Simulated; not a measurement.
# InRh3: a trial structure relaxed, part 2 of 2

The task: take a trial cell of InRh3 to zero force and stress.

DFT PBE, scalar-relativistic, plane waves, PAW. Earlier steps stand in the parts before.

## Step 5: Spin check on a coarse mesh

File input.yaml:

```yaml
crystal:
  lattice:
    - [5.2026017849, 0.0, 0.0]
    - [-2.6013008925, 4.5055853115, 0.0]
    - [0.0, 0.0, 2.8031624348]
  atoms:
    - { symbol: In, position: [0.0, 0.0, 0.5] }
    - { symbol: Rh, position: [0.5, 0.0, 0.0], spin: 1.0 }
    - { symbol: Rh, position: [0.0, 0.5, 0.0], spin: 1.0 }
    - { symbol: Rh, position: [0.5, 0.5, 0.0], spin: 1.0 }
basis:
  ecutwfc: 420
kpoints:
  mp_grid: { grid: [6, 6, 6] }
hamiltonian:
  xc: pbe
scf:
  occupations: { method: gaussian, width: 0.1 }
  lower_state_search: "off"
output:
  forces: true
  stress: true
  eigenvalues: true
  populations: true
magnetization:
  spin_polarized: true
```

The run is started by

```sh
dft run input.yaml --threads 1 --pin off --max-ram 2560MiB --backend cpu --events-out ev --progress --plain --runs-dir out
```

Output (excerpt; [...] marks lines left out):

```text
[...]
SCF converged after 22 iterations
Magnetization: 0.0000 μB (32.0000 up, 32.0000 down)
Absolute magnetization: 0.0000 μB (∫|ρ↑−ρ↓|, with the PAW one-centre terms)
Spin contamination: 0.0000 ħ² per cell (⟨S²⟩ above its minimum at these occupations)
[...]
       -0.175251       0.000000       0.000000
        0.000000      -0.175251      -0.000000
        0.000000      -0.000000      -0.062864
  P = ⅓ Tr σ = -0.1378 GPa (-1.378 kbar)
--- Band table (eV; the first three rows and the last of 56) ---
[...]
--- Löwdin populations: 4 sites ---
  site symbol       q [e]    m [muB]
     0     In     13.2400     0.0000
     1     Rh     16.8473     0.0000
     2     Rh     16.8473     0.0000
     3     Rh     16.8473     0.0000
  spilling = 0.003406 (of n_electrons = 64.000000)
```

Run time: 20 s. Hardware: 1 thread of Arm Neoverse V1, shared host; peak memory 0.41 GiB.

Site by site:

```
atom  Löwdin electrons
 In1             13.24
 Rh2             16.85
 Rh3             16.85
 Rh4             16.85
```

The Löwdin counts miss 0.22 of the 64 electrons, which the atomic orbitals do not span, so they are no charges.

The same cell is solved with trial moments on Rh. The largest site moment that stays is 0.00 μB and the cell's total 0.00 μB. The workflow keeps spin only above 0.25 μB on a site, so the next run goes without spin.

## Step 6: Relaxation on the finer mesh

The end of the coarse run is made exact in the group found at a tolerance of 0.06 Å and reduced to its primitive cell.

File input.yaml:

```yaml
crystal:
  lattice:
    - [5.2026017849, 0.0, 0.0]
    - [-2.6013008925, 4.5055853115, 0.0]
    - [0.0, 0.0, 2.8031624348]
  atoms:
    - { symbol: In, position: [0.0, 0.0, 0.5] }
    - { symbol: Rh, position: [0.5, 0.0, 0.0] }
    - { symbol: Rh, position: [0.0, 0.5, 0.0] }
    - { symbol: Rh, position: [0.5, 0.5, 0.0] }
basis:
  ecutwfc: 420
kpoints:
  mp_grid: { grid: [12, 12, 16] }
hamiltonian:
  xc: pbe
scf:
  occupations: { method: gaussian, width: 0.1 }
output:
  forces: true
  stress: true
  eigenvalues: true
relax:
  adjacent_minimum: "off"
  f_tol: 0.01
  max_steps: 80
  cell: { stress_tol: 0.05 }
```

The run is started by

```sh
dft run input.yaml --threads 1 --pin off --max-ram 2560MiB --backend cpu --events-out ev --progress --plain --runs-dir out
```

Output:

```text
Warning: RAYON_NUM_THREADS=1 ignored (pool sized by the plan → 1); use --threads N
[... 9 set-up lines as earlier in the session ...]
Crystal: 4 atoms, lattice volume = 65.708 Å³
Basis set: ecut = 420 eV, 1275 PW (Γ), exchange–correlation on 72×72×40 points (8 copies of the dense FFT grid, shifted against one another)
Bands: 39, of which v1, the nominal top of the filled ones, is band 32 counted from 1 (31 counted from 0)
[... 1 set-up line as earlier in the session ...]
Space group: P6/mmm (ITA 191), of the structure as read, at distance tolerance 4.0e-5 Å
k-points: 171 of 2304
[... 8 set-up lines as earlier in the session ...]
SCF iter   1: F=—  HF=-24805.603077 eV  |F-HF|=—  |Δ(HF+E_count)|=         —  Δρ=5.16e-3  dr2=5.12e-3  ethr=1.77e-3  ⟨swp⟩=6.0  Hψ=23140  notcnv=0
preconditioner: auto → Kerker (q_TF=auto, 2.716 Å⁻¹)  [metal: Δε(μ)=0.007 eV  Ē_g=9.419 eV  σ=0.100 eV  W_gap=0.04  n_scr=26 (ndim 8)  ℏωp=29.0 eV  f_vac=0.000  D(μ)=5.51/eV (n_scr^D=68)]
SCF iter   2: F=—  HF=-24805.605971 eV  |F-HF|=—  |Δ(HF+E_count)|=   2.89e-3  Δρ=2.46e-3  dr2=1.49e-3  ethr=8.01e-6  ⟨swp⟩=2.2  Hψ=11094  notcnv=0
SCF iter   3: F=—  HF=-24805.606127 eV  |F-HF|=—  |Δ(HF+E_count)|=   1.57e-4  Δρ=5.28e-4  dr2=1.79e-4  ethr=2.33e-6  ⟨swp⟩=1.3  Hψ=7531  notcnv=0
SCF iter   4: F=—  HF=-24805.606121 eV  |F-HF|=—  |Δ(HF+E_count)|=   6.15e-6  Δρ=2.00e-4  dr2=2.01e-5  ethr=2.80e-7  ⟨swp⟩=2.2  Hψ=8673  notcnv=0
SCF iter   5: F=—  HF=-24805.606148 eV  |F-HF|=—  |Δ(HF+E_count)|=   2.63e-5  Δρ=7.83e-5  dr2=3.11e-6  ethr=3.14e-8  ⟨swp⟩=1.2  Hψ=6957  notcnv=0
SCF iter   6: F=—  HF=-24805.606148 eV  |F-HF|=—  |Δ(HF+E_count)|=   1.58e-7  Δρ=2.14e-5  dr2=1.92e-7  ethr=4.86e-9  ⟨swp⟩=2.2  Hψ=8007  notcnv=0
SCF iter   7: F=-24805.606147 eV  HF=-24805.606148 eV  |F-HF|=1.45e-8  |Δ(HF+E_count)|=   3.72e-8  Δρ=6.19e-6  dr2=2.12e-8  ethr=1.56e-10  ⟨swp⟩=6.6  Hψ=23353  notcnv=0
SCF 1 converged in 7 iterations: F = -24805.606147 eV  dr2 = 2.12e-8
relax step   1: F+E_penalty+E_count = -24805.60614749 eV  Δ(F+E_penalty+E_count) = +0.000e0 eV  max|allowed force component| = 8.099e-29 eV/Å  Δτ_max = 0.0000 Å  P = -0.606 GPa  Ω = 65.708 Å³  (7 SCF iters, dr2 threshold 1.00e-7 eV, accepted)
Crystal: 4 atoms, lattice volume = 64.931 Å³
[... 2 set-up lines as earlier in the session ...]
iter 1 solved again at ethr=3.14e-6 eV; its pass at ethr=3.10e-3 eV (dr2=2.01e-3 eV) is discarded
SCF iter   1: F=—  HF=-24805.608039 eV  |F-HF|=—  |Δ(HF+E_count)|=         —  Δρ=1.62e-3  dr2=1.65e-3  ethr=3.14e-6  ⟨swp⟩=2.0  Hψ=33583  notcnv=0
preconditioner: auto → Kerker (q_TF=auto, 2.722 Å⁻¹)  [metal: Δε(μ)=0.004 eV  Ē_g=9.492 eV  σ=0.100 eV  W_gap=0.02  n_scr=26 (ndim 8)  ℏωp=29.1 eV  f_vac=0.000  D(μ)=5.34/eV (n_scr^D=68)]
SCF iter   2: F=—  HF=-24805.607809 eV  |F-HF|=—  |Δ(HF+E_count)|=   2.30e-4  Δρ=8.00e-4  dr2=4.40e-4  ethr=2.57e-6  ⟨swp⟩=1.0  Hψ=6671  notcnv=0
SCF iter   3: F=—  HF=-24805.607730 eV  |F-HF|=—  |Δ(HF+E_count)|=   7.89e-5  Δρ=1.64e-4  dr2=2.43e-5  ethr=6.88e-7  ⟨swp⟩=2.2  Hψ=8083  notcnv=0
SCF iter   4: F=—  HF=-24805.607748 eV  |F-HF|=—  |Δ(HF+E_count)|=   1.75e-5  Δρ=3.17e-5  dr2=6.47e-7  ethr=3.79e-8  ⟨swp⟩=2.4  Hψ=8977  notcnv=0
iter 5 did not close the SCF: its close was put off for the readings that it lacked (scf_convergence_deferred on its scf_iter line)
SCF iter   5: F=-24805.607748 eV  HF=-24805.607748 eV  |F-HF|=1.29e-8  |Δ(HF+E_count)|=   3.45e-8  Δρ=8.59e-6  dr2=3.89e-8  ethr=1.01e-9  ⟨swp⟩=2.5  Hψ=11325  notcnv=0
SCF iter   6: F=-24805.607748 eV  HF=-24805.607748 eV  |F-HF|=3.86e-10  |Δ(HF+E_count)|=   2.00e-9  Δρ=2.39e-6  dr2=2.22e-9  ethr=6.08e-11  ⟨swp⟩=2.0  Hψ=20808  notcnv=0
SCF 2 converged in 6 iterations: F = -24805.607748 eV  dr2 = 2.22e-9
relax step   2: F+E_penalty+E_count = -24805.60774756 eV  Δ(F+E_penalty+E_count) = -1.600e-3 eV  max|allowed force component| = 1.065e-28 eV/Å  Δτ_max = 0.0000 Å  P = +1.055 GPa  Ω = 64.931 Å³  energy of the carried Pulay correction = +4.176e-4 eV  (6 SCF iters, dr2 threshold 4.00e-7 eV, accepted)
Crystal: 4 atoms, lattice volume = 65.376 Å³
iter 1 solved again at ethr=7.67e-7 eV; its pass at ethr=3.10e-3 eV (dr2=4.91e-4 eV) is discarded
SCF iter   1: F=—  HF=-24805.609441 eV  |F-HF|=—  |Δ(HF+E_count)|=         —  Δρ=7.42e-4  dr2=4.32e-4  ethr=7.67e-7  ⟨swp⟩=2.8  Hψ=30492  notcnv=0
preconditioner: auto → Kerker (q_TF=auto, 2.719 Å⁻¹)  [metal: Δε(μ)=0.003 eV  Ē_g=9.448 eV  σ=0.100 eV  W_gap=0.02  n_scr=26 (ndim 8)  ℏωp=29.0 eV  f_vac=0.000  D(μ)=5.42/eV (n_scr^D=68)]
SCF iter   2: F=—  HF=-24805.609378 eV  |F-HF|=—  |Δ(HF+E_count)|=   6.30e-5  Δρ=3.54e-4  dr2=1.05e-4  ethr=6.75e-7  ⟨swp⟩=1.1  Hψ=6744  notcnv=0
SCF iter   3: F=—  HF=-24805.609382 eV  |F-HF|=—  |Δ(HF+E_count)|=   3.70e-6  Δρ=8.50e-5  dr2=8.11e-6  ethr=1.64e-7  ⟨swp⟩=1.6  Hψ=6957  notcnv=0
iter 4 did not close the SCF: its close was put off for the readings that it lacked (scf_convergence_deferred on its scf_iter line)
SCF iter   4: F=-24805.609380 eV  HF=-24805.609380 eV  |F-HF|=9.36e-8  |Δ(HF+E_count)|=   1.75e-6  Δρ=1.93e-5  dr2=2.46e-7  ethr=1.27e-8  ⟨swp⟩=2.0  Hψ=7804  notcnv=0
iter 5 did not close the SCF: its close was put off for the readings that it lacked (scf_convergence_deferred on its scf_iter line)
SCF iter   5: F=-24805.609380 eV  HF=-24805.609380 eV  |F-HF|=1.25e-8  |Δ(HF+E_count)|=   2.81e-8  Δρ=6.18e-6  dr2=2.30e-8  ethr=3.84e-10  ⟨swp⟩=2.3  Hψ=11332  notcnv=0
SCF iter   6: F=-24805.609380 eV  HF=-24805.609380 eV  |F-HF|=7.13e-10  |Δ(HF+E_count)|=   1.86e-9  Δρ=1.44e-6  dr2=1.21e-9  ethr=3.59e-11  ⟨swp⟩=1.4  Hψ=17640  notcnv=0
SCF 3 converged in 6 iterations: F = -24805.609380 eV  dr2 = 1.21e-9
relax step   3: F+E_penalty+E_count = -24805.60938014 eV  Δ(F+E_penalty+E_count) = -1.633e-3 eV  max|allowed force component| = 2.932e-29 eV/Å  Δτ_max = 0.0000 Å  P = -0.006 GPa  Ω = 65.376 Å³  energy of the carried Pulay correction = +1.715e-4 eV  (6 SCF iters, dr2 threshold 4.00e-7 eV, accepted)
Crystal: 4 atoms, lattice volume = 65.369 Å³
iter 1 solved again at ethr=1.34e-9 eV; its pass at ethr=3.10e-3 eV (dr2=8.55e-7 eV) is discarded
SCF iter   1: F=—  HF=-24805.609363 eV  |F-HF|=—  |Δ(HF+E_count)|=         —  Δρ=2.95e-5  dr2=3.03e-7  ethr=1.34e-9  ⟨swp⟩=3.1  Hψ=31405  notcnv=0
preconditioner: auto → Kerker (q_TF=auto, 2.719 Å⁻¹)  [metal: Δε(μ)=0.003 eV  Ē_g=9.449 eV  σ=0.100 eV  W_gap=0.02  n_scr=26 (ndim 8)  ℏωp=29.0 eV  f_vac=0.000  D(μ)=5.42/eV (n_scr^D=68)]
SCF iter   2: F=—  HF=-24805.609387 eV  |F-HF|=—  |Δ(HF+E_count)|=   2.47e-5  Δρ=1.46e-5  dr2=8.88e-8  ethr=4.73e-10  ⟨swp⟩=1.0  Hψ=6853  notcnv=0
iter 3 did not close the SCF: its close was put off for the readings that it lacked (scf_convergence_deferred on its scf_iter line)
SCF iter   3: F=-24805.609387 eV  HF=-24805.609387 eV  |F-HF|=2.33e-9  |Δ(HF+E_count)|=   1.34e-8  Δρ=2.64e-6  dr2=5.83e-9  ethr=1.39e-10  ⟨swp⟩=1.8  Hψ=7499  notcnv=0
iter 4 did not close the SCF: its close was put off for the readings that it lacked (scf_convergence_deferred on its scf_iter line)
SCF iter   4: F=-24805.609387 eV  HF=-24805.609387 eV  |F-HF|=1.46e-11  |Δ(HF+E_count)|=   1.12e-9  Δρ=5.98e-7  dr2=1.24e-10  ethr=9.11e-12  ⟨swp⟩=2.4  Hψ=8650  notcnv=0
iter 5 did not close the SCF: its close was put off for the readings that it lacked (scf_convergence_deferred on its scf_iter line)
SCF iter   5: F=-24805.609387 eV  HF=-24805.609387 eV  |F-HF|=0.00e0  |Δ(HF+E_count)|=  2.91e-11  Δρ=1.59e-7  dr2=1.33e-11  ethr=1.00e-12  ⟨swp⟩=1.0  Hψ=6680  notcnv=0
SCF iter   6: F=-24805.609387 eV  HF=-24805.609387 eV  |F-HF|=0.00e0  |Δ(HF+E_count)|=  3.64e-12  Δρ=5.31e-8  dr2=1.51e-12  ethr=1.00e-12  ⟨swp⟩=1.3  Hψ=14448  notcnv=0
SCF 4 converged in 6 iterations: F = -24805.609387 eV  dr2 = 1.51e-12
relax step   4: F+E_penalty+E_count = -24805.60938734 eV  Δ(F+E_penalty+E_count) = -7.202e-6 eV  max|allowed force component| = 6.883e-29 eV/Å  Δτ_max = 0.0000 Å  P = +0.004 GPa  Ω = 65.369 Å³  energy of the carried Pulay correction = +1.749e-4 eV  (6 SCF iters, dr2 threshold 8.45e-9 eV, accepted)
[... 1 set-up line as earlier in the session ...]
iter 1 solved again at ethr=5.16e-8 eV; its pass at ethr=3.10e-3 eV (dr2=3.31e-5 eV) is discarded
SCF iter   1: F=—  HF=-24805.609188 eV  |F-HF|=—  |Δ(HF+E_count)|=         —  Δρ=1.83e-5  dr2=3.49e-8  ethr=5.16e-8  ⟨swp⟩=3.1  Hψ=39489  notcnv=0
SCF iter   2: F=—  HF=-24805.609212 eV  |F-HF|=—  |Δ(HF+E_count)|=   2.43e-5  Δρ=9.24e-6  dr2=8.07e-9  ethr=5.45e-11  ⟨swp⟩=2.3  Hψ=12265  notcnv=0
SCF iter   3: F=—  HF=-24805.609212 eV  |F-HF|=—  |Δ(HF+E_count)|=   9.94e-9  Δρ=1.67e-6  dr2=4.32e-10  ethr=1.26e-11  ⟨swp⟩=2.6  Hψ=12785  notcnv=0
iter 4 did not close the SCF: its close was put off for the readings that it lacked (scf_convergence_deferred on its scf_iter line)
SCF iter   4: F=-24805.609212 eV  HF=-24805.609212 eV  |F-HF|=7.28e-12  |Δ(HF+E_count)|=  3.35e-10  Δρ=2.24e-7  dr2=1.84e-11  ethr=1.00e-12  ⟨swp⟩=2.3  Hψ=10064  notcnv=0
iter 5 did not close the SCF: its close was put off for the readings that it lacked (scf_convergence_deferred on its scf_iter line)
SCF iter   5: F=-24805.609212 eV  HF=-24805.609212 eV  |F-HF|=0.00e0  |Δ(HF+E_count)|=  7.28e-12  Δρ=7.80e-8  dr2=2.94e-12  ethr=1.00e-12  ⟨swp⟩=1.0  Hψ=6669  notcnv=0
iter 6 did not close the SCF: its close was put off for the readings that it lacked (scf_convergence_deferred on its scf_iter line)
SCF iter   6: F=-24805.609212 eV  HF=-24805.609212 eV  |F-HF|=3.64e-12  |Δ(HF+E_count)|=  3.64e-12  Δρ=1.92e-8  dr2=2.68e-13  ethr=1.00e-12  ⟨swp⟩=1.0  Hψ=6669  notcnv=0
iter 7 did not close the SCF: its close was put off for the readings that it lacked (scf_convergence_deferred on its scf_iter line)
SCF iter   7: F=-24805.609212 eV  HF=-24805.609212 eV  |F-HF|=3.64e-12  |Δ(HF+E_count)|=  3.64e-12  Δρ=4.55e-9  dr2=1.65e-14  ethr=1.00e-12  ⟨swp⟩=1.0  Hψ=6669  notcnv=0
SCF iter   8: F=-24805.609212 eV  HF=-24805.609212 eV  |F-HF|=0.00e0  |Δ(HF+E_count)|=    0.00e0  Δρ=1.37e-9  dr2=9.52e-16  ethr=1.00e-12  ⟨swp⟩=1.0  Hψ=14022  notcnv=0
SCF 5 converged in 8 iterations: F = -24805.609212 eV  dr2 = 9.52e-16
relax step   5: F+E_penalty+E_count = -24805.60921221 eV  Δ(F+E_penalty+E_count) = +1.751e-4 eV  max|allowed force component| = 5.693e-29 eV/Å  Δτ_max = 0.0000 Å  P = +0.005 GPa  Ω = 65.369 Å³  stress off target by 8.59e-3 GPa  SCF on the basis re-selected at this cell (its energy is not comparable with the rows above)  (8 SCF iters)
basis re-selected at this cell: Δ(F+E_penalty+E_count) = +1.751e-4 eV, ΔP = +0.001 GPa vs the last step (what re-selecting the basis moved, of the pressure what is left beyond the Pulay correction that the steps carried, after the strain that the cell walked since its last selection, with what the two solves' SCF thresholds leave and, on support functions, any second-order correction that the steps lacked; it is no measure of the basis error at this ecutwfc). This SCF's stress stands 8.59e-3 GPa from its target on what of the cell is left free (relax.cell.stress_tol is 5.00e-2 GPa) and its largest allowed force component is 5.69e-29 eV/Å (relax.f_tol is 1.00e-2 eV/Å): within both
SCF converged after 8 iterations
Free energy (F): -24805.609212 eV
Harris-Foulkes:  -24805.609212 eV  (|F-HF|=0.00e0)
Internal energy: -24805.582132 eV  (E = F + TS)
E sigma→0 (E₀):  -24805.595672 eV
Entropy (-TS):   -0.027081 eV (-6.770 meV/atom)
Fermi energy:    17.920364 eV
--- Per-component energies (eV) ---
  E_band       = -373.320576
  E_kinetic    = 1966.995246
  E_local      = -6349.948579  (includes V_loc(G=0)·N_el)
  E_nonlocal   = 1439.123481
  E_hartree    = 2314.244066
  E_xc         = -879.471976
  E_vxc        = -933.062304  (∫ρ·V_xc dr)
  E_paw        = -14920.903364  (= ΣΔE_a)
  E_vpaw       = -1124.919197  (= ΣTr[D̂ρ^β])
  E_aug_tail   = 0.002644  (compensation charges beyond the density's cutoff)
  E_ewald      = -8375.623651
  E_smearing   = -0.027081  (= −TS)
  E_closure    = -0.000000  (closes the sum)
  Σ components = -24805.609212   (vs F -24805.609212, Δ=0.00e0)
--- Forces (eV/Å), atoms counted from 1 ---
  atom   1  In     0.00000000     0.00000000     0.00000000
  atom   2  Rh     0.00000000     0.00000000     0.00000000
  atom   3  Rh     0.00000000    -0.00000000    -0.00000000
  atom   4  Rh    -0.00000000    -0.00000000     0.00000000
  max |Σ_I F_I| component: 4.15e-29 eV/Å
--- Stress (GPa, compression-positive) ---
        0.008594       0.000000       0.000000
       -0.000000       0.008594      -0.000000
        0.000000      -0.000000      -0.002780
  P = ⅓ Tr σ = 0.0048 GPa (0.048 kbar)
--- Band table (eV; the first three rows and the last of 171) ---
  k-point 0: bands = ["-60.1898", "-60.1041", "-60.1041", "-28.5703", "-28.2463", "-28.2463", "-27.8697", "-27.8535", "-27.8394", "-27.8394", "-27.7800", "-27.7800", "2.6617", "3.4404", "3.4404", "3.6520", "3.6520", "8.7567", "12.3638", "13.7885", "13.7885", "13.7967", "14.9296", "14.9296", "15.9175", "16.6369", "16.6369", "16.7235", "16.7235", "17.3491", "17.3491", "18.1090", "18.4811", "18.4811", "19.2334", "19.6148", "20.8841", "24.9428", "24.9428"]
  k-point 1: bands = ["-60.1888", "-60.1032", "-60.1032", "-28.5690", "-28.2452", "-28.2452", "-27.8688", "-27.8646", "-27.8386", "-27.8386", "-27.7903", "-27.7903", "2.7069", "3.4449", "3.4449", "3.6302", "3.6302", "8.8343", "12.3940", "13.8039", "13.8039", "13.8767", "15.0500", "15.0500", "15.6972", "16.0407", "16.0407", "17.3543", "17.3543", "17.3675", "17.3675", "18.0458", "18.4409", "18.4409", "19.5053", "19.6176", "20.8825", "24.9359", "24.9359"]
  k-point 2: bands = ["-60.1861", "-60.1006", "-60.1006", "-28.5653", "-28.2419", "-28.2419", "-27.8958", "-27.8663", "-27.8363", "-27.8363", "-27.8195", "-27.8195", "2.8361", "3.4579", "3.4579", "3.5690", "3.5690", "9.0665", "12.4775", "13.8471", "13.8471", "14.1105", "15.1937", "15.4058", "15.4058", "15.4535", "15.4535", "17.3697", "17.3697", "17.8708", "18.0310", "18.0310", "18.4035", "18.4035", "19.6253", "20.1613", "20.8812", "24.9129", "24.9129"]
  k-point 170: bands = ["-60.1228", "-60.1228", "-60.0803", "-28.2638", "-28.2638", "-28.1090", "-28.0921", "-28.0921", "-28.0461", "-27.9510", "-27.9510", "-27.9294", "3.0704", "3.0704", "3.5382", "3.5382", "3.8585", "12.7312", "14.1826", "14.1826", "14.4861", "14.8935", "15.0870", "15.0870", "15.1580", "15.1580", "15.7152", "15.7152", "16.7929", "17.4805", "17.4805", "18.5435", "19.2844", "19.9127", "20.3283", "20.3283", "22.5899", "22.5899", "26.4974"]
--- Relaxed structure (4 steps of the walk, 4 accepted, 1 SCFs on fresh bases) ---
  F+E_penalty+E_count = -24805.60921221 eV   max|allowed force component| = 5.693e-29 eV/Å   (the final SCF, on the basis selected at the relaxed cell)
  cell:  # Å, volume = 65.3689 Å³
    - [5.209680799517711, 2.8906748503810347e-11, 6.263712494736574e-19]
    - [-2.60484039978389, 4.51171591797591, -3.1318562473983256e-19]
    - [3.3748890062255443e-19, 3.746048757284787e-33, 2.7811092822726726]
  atoms:
    - { symbol: In, position: [6.620384183831123e-35, 2.683414116842108e-35, 0.5] }
    - { symbol: Rh, position: [0.5, 4.0389678347315804e-28, -2.407412430484045e-35] }
    - { symbol: Rh, position: [3.647557518953571e-39, 0.5, 0.0] }
    - { symbol: Rh, position: [0.5, 0.49999999999999994, -2.407412430484045e-35] }
```

It took 1.8 min on 1 thread of Arm Neoverse V1, shared host; peak memory 0.57 GiB.

Relaxation path:

| step | energy from step 1 (eV/cell) | largest force component (eV/Å) | pressure (GPa) | volume (Å³) |
| --- | --- | --- | --- | --- |
| 1 | 0.0000 | 0.0000 | -0.61 | 65.71 |
| 2 | -0.0016 | 0.0000 | 1.06 | 64.93 |
| 3 | -0.0032 | 0.0000 | -0.01 | 65.38 |
| 4 | -0.0032 | 0.0000 | 0.00 | 65.37 |
| 5 | -0.0031 | 0.0000 | 0.00 | 65.37 |

Step 1 is the start. Step 5 repeats the geometry before it on a plane-wave basis chosen anew for that cell, so its energy need not be comparable with the rows above.

|  | before | after | change |
| --- | --- | --- | --- |
| a (Å) | 5.203 | 5.210 | +0.1 % |
| b (Å) | 5.203 | 5.210 | +0.1 % |
| c (Å) | 2.803 | 2.781 | -0.8 % |
| volume (Å³/atom) | 16.43 | 16.34 | -0.5 % |
| shortest distance (Å) | 2.601 | 2.605 | +0.1 % |
| space group (0.01 Å) | P6/mmm | P6/mmm | same |

Forces and stress were held to the start's 24 operations: a distortion of lower symmetry was not tested.

## Step 7: Summary of results

This closing draws on all 2 parts. Changes of volume or cell count from the first structure of part 1.

| quantity | value |
| --- | --- |
| symmetry at the end (tolerance 0.05 Å) | space group P6/mmm (No. 191) |
| conventional cell | a = 5.210 Å, b = 5.210 Å, c = 2.781 Å, α = 90.00°, β = 90.00°, γ = 120.00° |
| volume | 16.34 Å³/atom |
| energy over the elements | +0.23 eV/atom |
| gap on the mesh | none (metal) |

In words: The space group P6/mmm (No. 191) is kept, and the volume per atom shrinks by 15.8 % from the first guess. The formation energy is positive, so the separate elements lie lower. No finished test with a distortion of lower symmetry is shown, so the end may be a saddle point. Other magnetic orders were not searched.
